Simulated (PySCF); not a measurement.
# C6H6N2S: a tour of settings, part 2 of 2

PySCF 2.14.0. Atoms count from 0.

## 6. J couplings: B97-2/6-31++G**

What the job is given:

```
{"job": {"kind": "j", "xc": "B97-2", "basis": "6-31++G**"}, "charge": 0, "multiplicity": 1}
C      2.515230     0.398808    -0.346056
C      1.560213    -0.730166    -0.200912
S      2.037110    -2.286742    -0.240992
C      0.150857    -0.386840    -0.016408
N     -0.725742    -1.377328     0.118074
C     -1.990914    -1.052250     0.283383
C     -2.416187     0.270751     0.318670
C     -1.423853     1.231060     0.170520
N     -0.155186     0.911837     0.005065
H      3.528233     0.027928    -0.474925
H      2.230797     1.013845    -1.199675
H      2.461776     1.040611     0.533126
H     -2.680228    -1.879956     0.390594
H     -3.451610     0.535166     0.452752
H     -1.644910     2.291266     0.184873
```

Method: B97-2/6-31++G** indirect spin-spin coupling, non-relativistic, gas phase.

The program printed:

```text
coarse grid: 13984 points
cycle   1  E = -739.8567058430  dE =  1.634e+00  |g| = 4.634e-01  |ddm| = 6.576e+00
cycle   2  E = -739.7739202832  dE =  8.279e-02  |g| = 7.409e-01  |ddm| = 5.832e+00
cycle   3  E = -739.9099772353  dE = -1.361e-01  |g| = 1.716e-01  |ddm| = 4.463e+00
cycle   4  E = -739.9172980394  dE = -7.321e-03  |g| = 6.318e-02  |ddm| = 7.793e-01
cycle   5  E = -739.9182634610  dE = -9.654e-04  |g| = 2.227e-02  |ddm| = 3.333e-01
cycle   6  E = -739.9183754999  dE = -1.120e-04  |g| = 5.675e-03  |ddm| = 5.721e-02
cycle   7  E = -739.9183834909  dE = -7.991e-06  |g| = 1.784e-03  |ddm| = 3.930e-02
final grid: 133216 points
cycle   8  E = -739.8229762760  dE = -5.278e-05  |g| = 5.415e-03  |ddm| = 3.023e-01
cycle   9  E = -739.8229576947  dE =  1.858e-05  |g| = 9.412e-03  |ddm| = 5.605e-02
cycle  10  E = -739.8229847508  dE = -2.706e-05  |g| = 1.368e-03  |ddm| = 4.360e-02
cycle  11  E = -739.8229852231  dE = -4.723e-07  |g| = 3.574e-04  |ddm| = 7.416e-03
cycle  12  E = -739.8229852480  dE = -2.496e-08  |g| = 1.951e-04  |ddm| = 1.283e-03
cycle  13  E = -739.8229852576  dE = -9.594e-09  |g| = 4.949e-05  |ddm| = 5.164e-04
cycle  14  E = -739.8229852582  dE = -5.816e-10  |g| = 1.080e-05  |ddm| = 2.544e-04
converged SCF energy = -739.8229852582

Indirect spin-spin couplings (Hz)
  i      j    bonds     total        FC       PSO       DSO        SD
  0 C    9 H    1    141.608   140.104     0.754     0.750         -
  0 C   10 H    1    135.559   133.887     0.886     0.785         -
  0 C   11 H    1    135.524   133.852     0.887     0.785         -
  0 C   13 H    6     -0.170    -0.084     0.156    -0.242         -
  1 C    9 H    2     -3.979    -3.491    -0.519     0.032         -
  1 C   10 H    2     -9.431    -9.442    -0.069     0.080         -
  1 C   11 H    2     -9.420    -9.431    -0.070     0.081         -
  1 C   12 H    4     -0.696    -0.626     0.212    -0.282         -
  1 C   13 H    5      1.624     1.718     0.198    -0.293         -
  1 C   14 H    4     -0.534    -0.477     0.209    -0.266         -
  2 S    9 H    3      0.406     1.334    -0.942     0.015         -
  2 S   10 H    3      3.883     4.562    -0.584    -0.096         -
  2 S   11 H    3      3.879     4.560    -0.584    -0.096         -
  2 S   12 H    5      0.159     0.176     0.028    -0.045         -
  2 S   13 H    6     -0.663    -0.458    -0.133    -0.072         -
  3 C    9 H    3      4.863     4.966     0.202    -0.304         -
  3 C   10 H    3      1.856     1.859    -0.179     0.177         -
  3 C   11 H    3      1.862     1.864    -0.180     0.178         -
  3 C   12 H    3      7.858     8.169     0.199    -0.510         -
  3 C   13 H    4     -1.767    -1.784     0.425    -0.408         -
  3 C   14 H    3      7.767     8.096     0.180    -0.510         -
  4 N    9 H    4     -0.564    -0.646    -0.042     0.124         -
  4 N   10 H    4      0.538     0.465    -0.017     0.090         -
  4 N   11 H    4      0.537     0.465    -0.017     0.090         -
  4 N   12 H    2     -8.620    -9.852     1.134     0.098         -
  4 N   13 H    3     -0.913    -0.918    -0.208     0.212         -
  4 N   14 H    4      0.703     0.658    -0.150     0.196         -
  5 C    9 H    5      0.371     0.488     0.178    -0.294         -
  5 C   10 H    5      0.581     0.672     0.125    -0.217         -
  5 C   11 H    5      0.580     0.671     0.125    -0.216         -
  5 C   12 H    1    181.273   180.756    -0.472     0.989         -
  5 C   13 H    2      0.828     2.062    -0.924    -0.310         -
  5 C   14 H    3      4.151     4.385     0.268    -0.502         -
  6 C   10 H    6     -0.886    -0.818     0.100    -0.168         -
  6 C   11 H    6     -0.885    -0.817     0.100    -0.168         -
  6 C   12 H    2      5.484     6.508    -0.681    -0.342         -
  6 C   13 H    1    161.932   161.261    -0.221     0.892         -
  6 C   14 H    2      4.872     5.943    -0.727    -0.343         -
  7 C   10 H    5      0.576     0.594     0.086    -0.104         -
  7 C   11 H    5      0.574     0.592     0.086    -0.104         -
  7 C   12 H    3      4.066     4.300     0.269    -0.502         -
  7 C   13 H    2      0.990     2.254    -0.951    -0.313         -
  7 C   14 H    1    180.036   179.482    -0.434     0.988         -
  8 N    9 H    4     -1.202    -1.242    -0.062     0.102         -
  8 N   12 H    4      0.662     0.614    -0.148     0.197         -
  8 N   13 H    3     -0.953    -0.996    -0.170     0.213         -
  8 N   14 H    2     -8.177    -9.333     1.056     0.101         -
  9 H   10 H    2    -12.095   -11.683     2.063    -2.476         -
  9 H   11 H    2    -12.102   -11.691     2.061    -2.472         -
  9 H   12 H    6     -0.377    -0.004     0.688    -1.061         -
  9 H   13 H    7     -0.309     0.020     0.682    -1.011         -
  9 H   14 H    6     -0.209     0.060     0.694    -0.963         -
 10 H   11 H    2    -21.110   -20.898     1.859    -2.071         -
 10 H   12 H    6     -0.531    -0.198     0.678    -1.011         -
 11 H   12 H    6     -0.529    -0.196     0.678    -1.010         -
 12 H   13 H    3      3.908     4.115     0.359    -0.567         -
 12 H   14 H    4      1.738     2.392     1.297    -1.951         -
 13 H   14 H    3      4.078     4.302     0.341    -0.566         -
```

Run time: 34 s. Hardware: 1 thread of Intel Xeon Platinum 8488C, shared host; peak memory 0.93 GiB.

The run ended normally, but its values are not to be used for the molecule: the state lies near a triplet instability (lowest triplet Hessian root 0.040 Eh), which can inflate the couplings, so they are set aside. Its HOMO lies at -5.91 eV, against -6.16 eV in step 3 (PBE0/pcSseg-1), a different level, so the two don't compare directly.

## 7. Side by side: electronic excitations

Excitations and ground-state properties, with basis size and wall time:

```tsv
run	lowest singlet (eV)	brightest (eV)	f	gap (eV)	α (Å³)	μ (D)	functions	time
OLYP/6-311G**	1.48	4.59	0.246	1.29	14.40	4.28	206	46 s
PBE0/def2-SVPD	1.73	4.87	0.546	3.26	15.83	4.36	235	52 s
```

## 8. Comparing the runs: NMR shifts

Shifts (ppm) of some atoms, chosen among heavy atoms and hydrogens apart, means over like atoms, with basis size and wall time:

```tsv
run	C1	C5	C3	C0	H13	H9	N4	functions	time
PBE0/pcSseg-1	263.1	163.5	155.5	44.1	7.34	3.84	332.7	190	47 s
PBE0/pcseg-1	264.6	162.3	156.8	44.3	7.30	3.89	316.5	160	34 s
```

## 9. Outcome

The summary covers parts 1 to 2.

| quantity | value |
| --- | --- |
| lowest singlet (OLYP/6-311G**) | 1.48 eV (836 nm), f = 0.000 |
| brightest single state of those computed | state 7, 4.59 eV, f = 0.246 |
| lowest triplet | 1.09 eV |
| 13C shifts against TMS (PBE0/pcSseg-1, means over atoms taken as alike) | 263.1, 163.5, 155.5, 127.3, 44.1 ppm |
| 1H shifts against TMS (PBE0/pcSseg-1, means over atoms taken as alike) | 9.22, 7.34, 3.84 ppm |
| 33S shifts against CS2 (PBE0/pcSseg-1) | 1389 ppm |
| 15N shifts against NH3 (PBE0/pcSseg-1, means over atoms taken as alike) | 332.7 ppm |
| range of the lowest singlet | 1.48 to 1.73 eV |
| range of the shift of N4 (with its like atoms) | 316.5 to 332.7 ppm |
| property runs in this session | 5, of which 0 failed and 1 gave unsound results |

Single values in the summary come from the first sound run of each kind (OLYP/6-311G**; PBE0/pcSseg-1), which need not be the best level. The first singlet state (HOMO→LUMO 1.00) lies at 1.48 eV and is dark; of the 25 states computed, the strongest absorption comes from state 7 at 4.59 eV (the last state computed absorbs too, and its partners may lie past the list). The lowest triplet lies 0.39 eV below the lowest singlet. C1 (thiocarbonyl carbon) lies farthest downfield among carbon, at 263.1 ppm; the small n→π* gap of C=S deshields it strongly. At PBE0/pcSseg-1: The largest span, 3586 ppm, is at S2, where the paramagnetic term is -1941 ppm. NICS(1)zz of -26 ppm above the planar ring from C3 marks a diatropic (aromatic) ring current. The lowest singlet runs from 1.48 eV (OLYP/6-311G**) to 1.73 eV (PBE0/def2-SVPD), while the orbital gap spans 1.29 to 3.26 eV. The lowest state need not be the same one in every run. The runs solved for a few states only, so the brightest column depends on that window. Among the atoms with a shift in every run: In ppm, N4 (with its like atoms) moves most: its shift spreads over 16.3 ppm, from 316.5 (PBE0/pcseg-1) to 332.7 (PBE0/pcSseg-1).
